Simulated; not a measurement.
# BW2: one candidate of a structure search, part 3 of 4

Where does this trial cell of BW2 go when cell and atoms are let free?

DFT PBE, scalar-relativistic, plane waves, PAW. The steps go on from the part before.

## Step 4: Full relaxation

The end of the coarse run is made exact in the group found at a tolerance of 0.06 Å and reduced to its primitive cell.

input.yaml

```yaml
crystal:
  lattice:
    - [-2.631669497, 2.7255867412, 3.2771213966]
    - [2.631669497, -2.7255867412, 3.2771213966]
    - [2.631669497, 2.7255867412, -3.2771213966]
  atoms:
    - { symbol: B, position: [0.0, 0.8277330475, 0.8277330475] }
    - { symbol: B, position: [0.0, 0.1722669525, 0.1722669525] }
    - { symbol: W, position: [0.0, 0.0, 0.5] }
    - { symbol: W, position: [0.5, 0.0, 0.0] }
    - { symbol: W, position: [0.0, 0.5, 0.0] }
    - { symbol: W, position: [0.5, 0.5, 0.5] }
basis:
  ecutwfc: 420
kpoints:
  mp_grid: { grid: [10, 10, 10] }
hamiltonian:
  xc: pbe
scf:
  occupations: { method: gaussian, width: 0.1 }
output:
  forces: true
  stress: true
  eigenvalues: true
relax:
  adjacent_minimum: "off"
  f_tol: 0.01
  max_steps: 80
  cell: { stress_tol: 0.05 }
```

Launch:

```console
> dft run input.yaml --threads 1 --pin off --max-ram 2560MiB --backend cpu --events-out ev --progress --plain --runs-dir out
```

Output:

```text
Warning: RAYON_NUM_THREADS=1 ignored (pool sized by the plan → 1); use --threads N
Engine: dft, x86_64-unknown-linux-gnu
Pseudopotentials: kind: paw
Pseudopotential: B, paw, valence charge 3, recommended cutoff 420 eV (normal), B.paw
Pseudopotential: W, paw, valence charge 14, recommended cutoff 420 eV (normal), W.paw
Functional definition: PBE
  parameter kappa = 0.804
  parameter beta = 0.06672455060314922
  exchange = pbe_x(kappa = kappa, mu = beta*pi^2/3)
  correlation = pbe_c(beta = beta)
Crystal: 6 atoms, lattice volume = 94.025 Å³
Basis set: ecut = 420 eV, 1843 PW (Γ), exchange–correlation on 72×72×72 points (8 copies of the dense FFT grid, shifted against one another)
Bands: 38, of which v1, the nominal top of the filled ones, is band 31 counted from 1 (30 counted from 0)
Symmetry: 8 space group operations
Space group: Immm (ITA 71), of the structure as read, at distance tolerance 4.5e-5 Å
k-points: 171 of 1000
Non-local potential: B, projectors of the file, l = 0: 2, l = 1: 2, l = 2: 1
Non-local potential: W, projectors of the file, l = 0: 3, l = 1: 2, l = 2: 2, l = 3: 1
PAW form: soft (Blöchl's): semilocal exchange-correlation on the pseudo side does not see the compensation charge
PAW one-centre angular grid: B, 110 points (default); XC on 64 Gauss nodes
PAW one-centre angular grid: W, 590 points (default); XC on 64 Gauss nodes
Initial density: superposition of atomic densities (neutral atoms: chi_scale 0, normalization atom), corrected by the library's trained network
Initial wavefunctions: pseudopotential atomic-orbital guess
Functional: x = pbe(κ = 0.804, μ = 0.2195149727645171), c = pbe(β = 0.06672455060314922)
SCF iter   1: F=—  HF=-41843.597854 eV  |F-HF|=—  |Δ(HF+E_count)|=         —  Δρ=7.21e-3  dr2=2.81e-2  ethr=1.77e-3  ⟨swp⟩=5.4  Hψ=25876  notcnv=0
preconditioner: auto → Kerker (q_TF=auto, 2.545 Å⁻¹)  [metal: Δε(μ)=0.002 eV  Ē_g=4.963 eV  σ=0.100 eV  W_gap=0.01  n_scr=26 (ndim 8)  ℏωp=21.0 eV  f_vac=0.000  D(μ)=3.47/eV (n_scr^D=26)]
SCF iter   2: F=—  HF=-41843.595673 eV  |F-HF|=—  |Δ(HF+E_count)|=   2.18e-3  Δρ=4.11e-3  dr2=9.93e-3  ethr=4.53e-5  ⟨swp⟩=1.0  Hψ=7870  notcnv=0
SCF iter   3: F=—  HF=-41843.594915 eV  |F-HF|=—  |Δ(HF+E_count)|=   7.58e-4  Δρ=4.21e-4  dr2=1.98e-4  ethr=1.60e-5  ⟨swp⟩=2.0  Hψ=8482  notcnv=0
SCF iter   4: F=—  HF=-41843.594908 eV  |F-HF|=—  |Δ(HF+E_count)|=   7.50e-6  Δρ=1.02e-4  dr2=1.60e-5  ethr=3.20e-7  ⟨swp⟩=2.1  Hψ=8600  notcnv=0
SCF iter   5: F=—  HF=-41843.594907 eV  |F-HF|=—  |Δ(HF+E_count)|=   1.27e-6  Δρ=2.91e-5  dr2=1.44e-6  ethr=2.59e-8  ⟨swp⟩=2.0  Hψ=8407  notcnv=0
SCF iter   6: F=-41843.594907 eV  HF=-41843.594907 eV  |F-HF|=2.09e-8  |Δ(HF+E_count)|=   9.47e-8  Δρ=7.00e-6  dr2=6.80e-8  ethr=1.61e-10  ⟨swp⟩=8.4  Hψ=29448  notcnv=0
SCF 1 converged in 6 iterations: F = -41843.594907 eV  dr2 = 6.80e-8
relax step   1: F+E_penalty+E_count = -41843.59490650 eV  Δ(F+E_penalty+E_count) = +0.000e0 eV  max|allowed force component| = 3.619e-2 eV/Å  Δτ_max = 0.0000 Å  P = -0.015 GPa  Ω = 94.025 Å³  (6 SCF iters, dr2 threshold 1.00e-7 eV, accepted)
Crystal: 6 atoms, lattice volume = 93.842 Å³
Basis set: ecut = 420 eV, 1839 PW (Γ), exchange–correlation on 72×72×72 points (8 copies of the dense FFT grid, shifted against one another)
Initial density: handed on by an earlier stage of this run
Initial wavefunctions: those handed on with the density
iter 1 solved again at ethr=2.06e-6 eV; its pass at ethr=3.10e-3 eV (dr2=1.28e-3 eV) is discarded
SCF iter   1: F=—  HF=-41843.596080 eV  |F-HF|=—  |Δ(HF+E_count)|=         —  Δρ=9.49e-4  dr2=1.35e-3  ethr=2.06e-6  ⟨swp⟩=2.4  Hψ=33535  notcnv=0
preconditioner: auto → Kerker (q_TF=auto, 2.546 Å⁻¹)  [metal: Δε(μ)=0.007 eV  Ē_g=4.981 eV  σ=0.100 eV  W_gap=0.04  n_scr=26 (ndim 8)  ℏωp=21.0 eV  f_vac=0.000  D(μ)=3.52/eV (n_scr^D=26)]
SCF iter   2: F=—  HF=-41843.595847 eV  |F-HF|=—  |Δ(HF+E_count)|=   2.33e-4  Δρ=5.26e-4  dr2=4.03e-4  ethr=2.06e-6  ⟨swp⟩=1.4  Hψ=6664  notcnv=0
SCF iter   3: F=—  HF=-41843.595741 eV  |F-HF|=—  |Δ(HF+E_count)|=   1.06e-4  Δρ=6.54e-5  dr2=5.35e-6  ethr=6.51e-7  ⟨swp⟩=2.0  Hψ=8884  notcnv=0
iter 4 did not close the SCF: its close was put off for the readings that it lacked (scf_convergence_deferred on its scf_iter line)
SCF iter   4: F=-41843.595740 eV  HF=-41843.595740 eV  |F-HF|=1.36e-7  |Δ(HF+E_count)|=   9.02e-7  Δρ=1.70e-5  dr2=3.42e-7  ethr=8.63e-9  ⟨swp⟩=2.1  Hψ=9693  notcnv=0
iter 5 did not close the SCF: its close was put off for the readings that it lacked (scf_convergence_deferred on its scf_iter line)
SCF iter   5: F=-41843.595740 eV  HF=-41843.595740 eV  |F-HF|=5.14e-9  |Δ(HF+E_count)|=   3.71e-8  Δρ=3.34e-6  dr2=1.65e-8  ethr=5.51e-10  ⟨swp⟩=2.0  Hψ=8866  notcnv=0
SCF iter   6: F=-41843.595740 eV  HF=-41843.595740 eV  |F-HF|=2.55e-10  |Δ(HF+E_count)|=   1.30e-9  Δρ=8.54e-7  dr2=1.09e-9  ethr=2.67e-11  ⟨swp⟩=2.5  Hψ=18284  notcnv=0
SCF 2 converged in 6 iterations: F = -41843.595740 eV  dr2 = 1.09e-9
relax step   2: F+E_penalty+E_count = -41843.59573992 eV  Δ(F+E_penalty+E_count) = -8.334e-4 eV  max|allowed force component| = 6.189e-2 eV/Å  Δτ_max = 0.0051 Å  P = +0.369 GPa  Ω = 93.842 Å³  energy of the carried Pulay correction = +1.048e-4 eV  (6 SCF iters, dr2 threshold 6.00e-7 eV, accepted)
Crystal: 6 atoms, lattice volume = 94.045 Å³
iter 1 solved again at ethr=1.27e-7 eV; its pass at ethr=3.10e-3 eV (dr2=7.88e-5 eV) is discarded
SCF iter   1: F=—  HF=-41843.596282 eV  |F-HF|=—  |Δ(HF+E_count)|=         —  Δρ=2.74e-4  dr2=8.84e-5  ethr=1.27e-7  ⟨swp⟩=3.0  Hψ=31945  notcnv=0
preconditioner: auto → Kerker (q_TF=auto, 2.545 Å⁻¹)  [metal: Δε(μ)=0.005 eV  Ē_g=4.972 eV  σ=0.100 eV  W_gap=0.03  n_scr=26 (ndim 8)  ℏωp=21.0 eV  f_vac=0.000  D(μ)=3.51/eV (n_scr^D=26)]
SCF iter   2: F=—  HF=-41843.596267 eV  |F-HF|=—  |Δ(HF+E_count)|=   1.50e-5  Δρ=1.61e-4  dr2=3.20e-5  ethr=1.27e-7  ⟨swp⟩=1.3  Hψ=6553  notcnv=0
SCF iter   3: F=—  HF=-41843.596257 eV  |F-HF|=—  |Δ(HF+E_count)|=   9.55e-6  Δρ=2.09e-5  dr2=7.94e-7  ethr=5.16e-8  ⟨swp⟩=2.0  Hψ=8916  notcnv=0
iter 4 did not close the SCF: its close was put off for the readings that it lacked (scf_convergence_deferred on its scf_iter line)
SCF iter   4: F=-41843.596257 eV  HF=-41843.596257 eV  |F-HF|=1.80e-8  |Δ(HF+E_count)|=   1.34e-7  Δρ=7.51e-6  dr2=6.92e-8  ethr=1.28e-9  ⟨swp⟩=2.0  Hψ=8957  notcnv=0
iter 5 did not close the SCF: its close was put off for the readings that it lacked (scf_convergence_deferred on its scf_iter line)
SCF iter   5: F=-41843.596257 eV  HF=-41843.596257 eV  |F-HF|=1.16e-10  |Δ(HF+E_count)|=   5.34e-9  Δρ=1.59e-6  dr2=2.92e-9  ethr=1.12e-10  ⟨swp⟩=2.0  Hψ=8822  notcnv=0
SCF iter   6: F=-41843.596257 eV  HF=-41843.596257 eV  |F-HF|=3.64e-11  |Δ(HF+E_count)|=  4.00e-10  Δρ=3.93e-7  dr2=1.50e-10  ethr=4.70e-12  ⟨swp⟩=1.3  Hψ=16220  notcnv=0
SCF 3 converged in 6 iterations: F = -41843.596257 eV  dr2 = 1.50e-10
relax step   3: F+E_penalty+E_count = -41843.59625718 eV  Δ(F+E_penalty+E_count) = -5.173e-4 eV  max|allowed force component| = 3.421e-2 eV/Å  Δτ_max = 0.0002 Å  P = -0.038 GPa  Ω = 94.045 Å³  energy of the carried Pulay correction = -1.142e-5 eV  (6 SCF iters, dr2 threshold 6.00e-7 eV, accepted)
Crystal: 6 atoms, lattice volume = 94.033 Å³
iter 1 solved again at ethr=8.87e-8 eV; its pass at ethr=3.10e-3 eV (dr2=5.50e-5 eV) is discarded
SCF iter   1: F=—  HF=-41843.596358 eV  |F-HF|=—  |Δ(HF+E_count)|=         —  Δρ=1.97e-4  dr2=5.67e-5  ethr=8.87e-8  ⟨swp⟩=2.2  Hψ=27018  notcnv=0
preconditioner: auto → Kerker (q_TF=auto, 2.545 Å⁻¹)  [metal: Δε(μ)=0.004 eV  Ē_g=4.972 eV  σ=0.100 eV  W_gap=0.02  n_scr=26 (ndim 8)  ℏωp=21.0 eV  f_vac=0.000  D(μ)=3.50/eV (n_scr^D=26)]
SCF iter   2: F=—  HF=-41843.596347 eV  |F-HF|=—  |Δ(HF+E_count)|=   1.10e-5  Δρ=1.13e-4  dr2=1.89e-5  ethr=8.87e-8  ⟨swp⟩=1.6  Hψ=6757  notcnv=0
SCF iter   3: F=—  HF=-41843.596341 eV  |F-HF|=—  |Δ(HF+E_count)|=   6.24e-6  Δρ=1.00e-5  dr2=1.56e-7  ethr=3.04e-8  ⟨swp⟩=2.0  Hψ=8789  notcnv=0
iter 4 did not close the SCF: its close was put off for the readings that it lacked (scf_convergence_deferred on its scf_iter line)
SCF iter   4: F=-41843.596341 eV  HF=-41843.596341 eV  |F-HF|=6.02e-9  |Δ(HF+E_count)|=   3.63e-8  Δρ=3.42e-6  dr2=1.51e-8  ethr=2.51e-10  ⟨swp⟩=2.0  Hψ=9033  notcnv=0
iter 5 did not close the SCF: its close was put off for the readings that it lacked (scf_convergence_deferred on its scf_iter line)
SCF iter   5: F=-41843.596341 eV  HF=-41843.596341 eV  |F-HF|=2.84e-10  |Δ(HF+E_count)|=   2.45e-9  Δρ=6.89e-7  dr2=8.93e-10  ethr=2.43e-11  ⟨swp⟩=2.1  Hψ=8661  notcnv=0
SCF iter   6: F=-41843.596341 eV  HF=-41843.596341 eV  |F-HF|=7.28e-12  |Δ(HF+E_count)|=  6.55e-11  Δρ=2.11e-7  dr2=5.70e-11  ethr=1.44e-12  ⟨swp⟩=1.3  Hψ=16336  notcnv=0
SCF 4 converged in 6 iterations: F = -41843.596341 eV  dr2 = 5.70e-11
relax step   4: F+E_penalty+E_count = -41843.59634108 eV  Δ(F+E_penalty+E_count) = -8.390e-5 eV  max|allowed force component| = 1.081e-2 eV/Å  Δτ_max = 0.0016 Å  P = +0.009 GPa  Ω = 94.033 Å³  energy of the carried Pulay correction = -4.747e-6 eV  (6 SCF iters, dr2 threshold 7.31e-8 eV, accepted)
Crystal: 6 atoms, lattice volume = 94.041 Å³
iter 1 solved again at ethr=5.56e-8 eV; its pass at ethr=3.10e-3 eV (dr2=3.45e-5 eV) is discarded
SCF iter   1: F=—  HF=-41843.596360 eV  |F-HF|=—  |Δ(HF+E_count)|=         —  Δρ=1.39e-4  dr2=3.53e-5  ethr=5.56e-8  ⟨swp⟩=2.7  Hψ=28951  notcnv=0
preconditioner: auto → Kerker (q_TF=auto, 2.545 Å⁻¹)  [metal: Δε(μ)=0.002 eV  Ē_g=4.972 eV  σ=0.100 eV  W_gap=0.01  n_scr=26 (ndim 8)  ℏωp=21.0 eV  f_vac=0.000  D(μ)=3.50/eV (n_scr^D=26)]
SCF iter   2: F=—  HF=-41843.596356 eV  |F-HF|=—  |Δ(HF+E_count)|=   4.85e-6  Δρ=7.57e-5  dr2=1.06e-5  ethr=5.56e-8  ⟨swp⟩=1.7  Hψ=7042  notcnv=0
SCF iter   3: F=—  HF=-41843.596351 eV  |F-HF|=—  |Δ(HF+E_count)|=   4.58e-6  Δρ=9.16e-6  dr2=1.78e-7  ethr=1.71e-8  ⟨swp⟩=2.0  Hψ=8755  notcnv=0
SCF iter   4: F=—  HF=-41843.596350 eV  |F-HF|=—  |Δ(HF+E_count)|=   1.08e-6  Δρ=2.89e-6  dr2=8.84e-9  ethr=2.87e-10  ⟨swp⟩=2.0  Hψ=8910  notcnv=0
iter 5 did not close the SCF: its close was put off for the readings that it lacked (scf_convergence_deferred on its scf_iter line)
SCF iter   5: F=-41843.596350 eV  HF=-41843.596350 eV  |F-HF|=7.28e-11  |Δ(HF+E_count)|=   1.46e-9  Δρ=5.12e-7  dr2=3.74e-10  ethr=1.43e-11  ⟨swp⟩=2.0  Hψ=8974  notcnv=0
SCF iter   6: F=-41843.596350 eV  HF=-41843.596350 eV  |F-HF|=2.18e-11  |Δ(HF+E_count)|=  2.91e-11  Δρ=1.40e-7  dr2=2.27e-11  ethr=1.00e-12  ⟨swp⟩=2.0  Hψ=17425  notcnv=0
SCF 5 converged in 6 iterations: F = -41843.596350 eV  dr2 = 2.27e-11
relax step   5: F+E_penalty+E_count = -41843.59634993 eV  Δ(F+E_penalty+E_count) = -8.855e-6 eV  max|allowed force component| = 2.369e-4 eV/Å  Δτ_max = 0.0011 Å  P = +0.001 GPa  Ω = 94.041 Å³  energy of the carried Pulay correction = -9.054e-6 eV  (6 SCF iters, dr2 threshold 7.31e-9 eV, accepted)
Initial wavefunctions: pseudopotential atomic-orbital guess (no wavefunctions were taken with the density)
iter 1 solved again at ethr=9.07e-9 eV; its pass at ethr=3.10e-3 eV (dr2=5.62e-6 eV) is discarded
SCF iter   1: F=—  HF=-41843.596381 eV  |F-HF|=—  |Δ(HF+E_count)|=         —  Δρ=9.02e-6  dr2=9.49e-9  ethr=9.07e-9  ⟨swp⟩=4.2  Hψ=48352  notcnv=0
SCF iter   2: F=—  HF=-41843.596382 eV  |F-HF|=—  |Δ(HF+E_count)|=   4.67e-7  Δρ=4.78e-6  dr2=2.59e-9  ethr=1.53e-11  ⟨swp⟩=2.7  Hψ=10009  notcnv=0
iter 3 did not close the SCF: its close was put off for the readings that it lacked (scf_convergence_deferred on its scf_iter line)
SCF iter   3: F=-41843.596382 eV  HF=-41843.596382 eV  |F-HF|=0.00e0  |Δ(HF+E_count)|=   5.03e-9  Δρ=2.24e-7  dr2=2.12e-11  ethr=4.18e-12  ⟨swp⟩=2.3  Hψ=10289  notcnv=0
iter 4 did not close the SCF: its close was put off for the readings that it lacked (scf_convergence_deferred on its scf_iter line)
SCF iter   4: F=-41843.596382 eV  HF=-41843.596382 eV  |F-HF|=1.46e-11  |Δ(HF+E_count)|=  2.18e-11  Δρ=4.94e-8  dr2=1.51e-12  ethr=1.00e-12  ⟨swp⟩=1.0  Hψ=6498  notcnv=0
iter 5 did not close the SCF: its close was put off for the readings that it lacked (scf_convergence_deferred on its scf_iter line)
SCF iter   5: F=-41843.596382 eV  HF=-41843.596382 eV  |F-HF|=2.18e-11  |Δ(HF+E_count)|=  3.64e-11  Δρ=9.83e-9  dr2=1.70e-13  ethr=1.00e-12  ⟨swp⟩=1.0  Hψ=6498  notcnv=0
iter 6 did not close the SCF: its close was put off for the readings that it lacked (scf_convergence_deferred on its scf_iter line)
SCF iter   6: F=-41843.596382 eV  HF=-41843.596382 eV  |F-HF|=1.46e-11  |Δ(HF+E_count)|=  2.91e-11  Δρ=2.96e-9  dr2=1.38e-14  ethr=1.00e-12  ⟨swp⟩=1.0  Hψ=6498  notcnv=0
SCF iter   7: F=-41843.596382 eV  HF=-41843.596382 eV  |F-HF|=2.91e-11  |Δ(HF+E_count)|=  7.28e-12  Δρ=6.76e-10  dr2=7.66e-16  ethr=1.00e-12  ⟨swp⟩=1.7  Hψ=14511  notcnv=0
SCF 6 converged in 7 iterations: F = -41843.596382 eV  dr2 = 7.66e-16
relax step   6: F+E_penalty+E_count = -41843.59638174 eV  Δ(F+E_penalty+E_count) = -3.181e-5 eV  max|allowed force component| = 3.202e-4 eV/Å  Δτ_max = 0.0000 Å  P = +0.001 GPa  Ω = 94.041 Å³  stress off target by 6.77e-3 GPa  SCF on the basis re-selected at this cell (its energy is not comparable with the rows above)  (7 SCF iters)
basis re-selected at this cell: Δ(F+E_penalty+E_count) = -3.181e-5 eV, ΔP = -0.000 GPa vs the last step (what re-selecting the basis moved, of the pressure what is left beyond the Pulay correction that the steps carried, after the strain that the cell walked since its last selection, with what the two solves' SCF thresholds leave and, on support functions, any second-order correction that the steps lacked; it is no measure of the basis error at this ecutwfc). This SCF's stress stands 6.77e-3 GPa from its target on what of the cell is left free (relax.cell.stress_tol is 5.00e-2 GPa) and its largest allowed force component is 3.20e-4 eV/Å (relax.f_tol is 1.00e-2 eV/Å): within both
SCF converged after 7 iterations
Free energy (F): -41843.596382 eV
Harris-Foulkes:  -41843.596382 eV  (|F-HF|=2.91e-11)
Internal energy: -41843.578869 eV  (E = F + TS)
E sigma→0 (E₀):  -41843.587625 eV
Entropy (-TS):   -0.017513 eV (-2.919 meV/atom)
Fermi energy:    15.863948 eV
--- Per-component energies (eV) ---
  E_band       = -626.154497
  E_kinetic    = 1887.281410
  E_local      = -3627.963160  (includes V_loc(G=0)·N_el)
  E_nonlocal   = 34.659672
  E_hartree    = 1304.224911
  E_xc         = -1124.900638
  E_vxc        = -1022.100777  (∫ρ·V_xc dr)
  E_paw        = -34408.441076  (= ΣΔE_a)
  E_vpaw       = -506.481232  (= ΣTr[D̂ρ^β])
  E_aug_tail   = -0.000231  (compensation charges beyond the density's cutoff)
  E_ewald      = -5908.439756
  E_smearing   = -0.017513  (= −TS)
  E_closure    = -0.000000  (closes the sum)
  Σ components = -41843.596382   (vs F -41843.596382, Δ=0.00e0)
--- Forces (eV/Å), atoms counted from 1 ---
  atom   1  B     -0.00032019    -0.00000000     0.00000000
  atom   2  B      0.00032019     0.00000000     0.00000000
  atom   3  W     -0.00000000     0.00000000     0.00000000
  atom   4  W      0.00000000     0.00000000     0.00000000
  atom   5  W     -0.00000000     0.00000000     0.00000000
  atom   6  W     -0.00000000     0.00000000     0.00000000
  max |Σ_I F_I| component: 3.16e-29 eV/Å
--- Stress (GPa, compression-positive) ---
       -0.005349      -0.000000       0.000000
       -0.000000       0.006773       0.000000
        0.000000       0.000000       0.001673
  P = ⅓ Tr σ = 0.0010 GPa (0.010 kbar)
--- Band table (eV; the first three rows and the last of 171) ---
  k-point 0: bands = ["-58.0428", "-57.9737", "-57.9370", "-57.8799", "-22.9595", "-22.8474", "-22.7681", "-22.6287", "-22.3366", "-22.2869", "-22.2806", "-22.0474", "-21.8349", "-21.7057", "-21.6695", "-21.5775", "4.5358", "9.4133", "10.4538", "11.0134", "11.5300", "12.1745", "12.3449", "12.4172", "12.4317", "12.7442", "14.0095", "14.0519", "14.4522", "15.2300", "16.7200", "17.4880", "17.6254", "17.8762", "18.1959", "18.8057", "18.8514", "18.8711"]
  k-point 1: bands = ["-58.0388", "-57.9728", "-57.9379", "-57.8839", "-22.9275", "-22.8221", "-22.7421", "-22.6127", "-22.3361", "-22.2878", "-22.2744", "-22.0538", "-21.8563", "-21.7320", "-21.7017", "-21.6116", "4.6372", "9.4614", "10.5685", "11.0318", "11.6293", "11.9477", "12.2952", "12.4245", "12.4646", "13.1295", "13.8062", "14.1277", "14.5139", "15.3310", "16.4892", "17.3593", "17.4898", "17.8476", "18.1025", "18.6199", "18.7273", "18.9629"]
  k-point 2: bands = ["-58.0272", "-57.9704", "-57.9407", "-57.8954", "-22.8348", "-22.7482", "-22.6665", "-22.5659", "-22.3345", "-22.2900", "-22.2561", "-22.0728", "-21.9178", "-21.8083", "-21.7935", "-21.7100", "4.9258", "9.4939", "10.9027", "11.0450", "11.4452", "11.9052", "12.5926", "12.5961", "12.6429", "13.4894", "13.6102", "14.3298", "14.6298", "15.4855", "15.9615", "16.9351", "17.1071", "17.7639", "18.1260", "18.1372", "18.3501", "18.7756"]
  k-point 170: bands = ["-58.0375", "-57.9789", "-57.9420", "-57.8749", "-22.9807", "-22.8290", "-22.7907", "-22.6088", "-22.4426", "-22.1919", "-22.1779", "-22.1423", "-21.8219", "-21.7178", "-21.6599", "-21.5861", "7.3932", "8.3095", "8.3372", "9.6290", "11.2994", "11.9006", "12.4114", "12.8737", "13.0832", "13.2777", "13.3180", "13.9060", "14.4818", "15.1173", "16.3513", "16.9520", "16.9718", "18.1002", "18.1041", "18.1849", "18.2492", "18.6758"]
--- Relaxed structure (5 steps of the walk, 5 accepted, 1 SCFs on fresh bases) ---
  F+E_penalty+E_count = -41843.59638174 eV   max|allowed force component| = 3.202e-4 eV/Å   (the final SCF, on the basis selected at the relaxed cell)
  cell:  # Å, volume = 94.0409 Å³
    - [-2.6237125554750302, 2.7275750139021833, 3.2852167038282136]
    - [2.6237125554750302, -2.7275750139021833, 3.2852167038282136]
    - [2.6237125554750302, 2.7275750139021833, -3.2852167038282136]
  atoms:
    - { symbol: B, position: [3.042866107616681e-37, 0.8261988779280535, 0.8261988779280535] }
    - { symbol: B, position: [-7.041832556449303e-36, 0.1738011220719462, 0.1738011220719462] }
    - { symbol: W, position: [-2.7755575615628914e-17, 0.0, 0.5] }
    - { symbol: W, position: [0.5, 0.0, -2.7755575615628914e-17] }
    - { symbol: W, position: [2.7755575615628914e-17, 0.5, 2.7755575615628914e-17] }
    - { symbol: W, position: [0.5, 0.5, 0.5] }
```

It took 7.7 min on 1 thread of Intel Xeon at 2.50GHz (Skylake/Cascade Lake), shared host; peak memory 0.71 GiB.

Relaxation path:

```
step  E - E(step 1) (eV/cell)  largest force component (eV/Å)  pressure (GPa)  volume (Å³)
   1                   0.0000                          0.0362           -0.02        94.03
   2                  -0.0008                          0.0619            0.37        93.84
   3                  -0.0013                          0.0342           -0.04        94.05
   4                  -0.0014                          0.0108            0.01        94.03
   5                  -0.0014                          0.0002            0.00        94.04
   6                  -0.0015                          0.0003            0.00        94.04
```

Step 1 is the start. Step 6 repeats the geometry before it on a plane-wave basis chosen anew for that cell, so its energy need not be comparable with the rows above.

Lengths and angles in the start's conventional setting:

|  | before | after | change |
| --- | --- | --- | --- |
| a (Å) | 5.263 | 5.247 | -0.3 % |
| b (Å) | 5.451 | 5.455 | +0.1 % |
| c (Å) | 6.554 | 6.570 | +0.2 % |
| volume (Å³/atom) | 15.67 | 15.67 | 0.0 % |
| shortest distance (Å) | 1.813 | 1.824 | +0.6 % |
| space group (0.01 Å) | Immm | Immm | same |

The run keeps the 8 symmetry operations of the start, so it could not have lowered the symmetry.

(Part 3 of 4 ends here.)
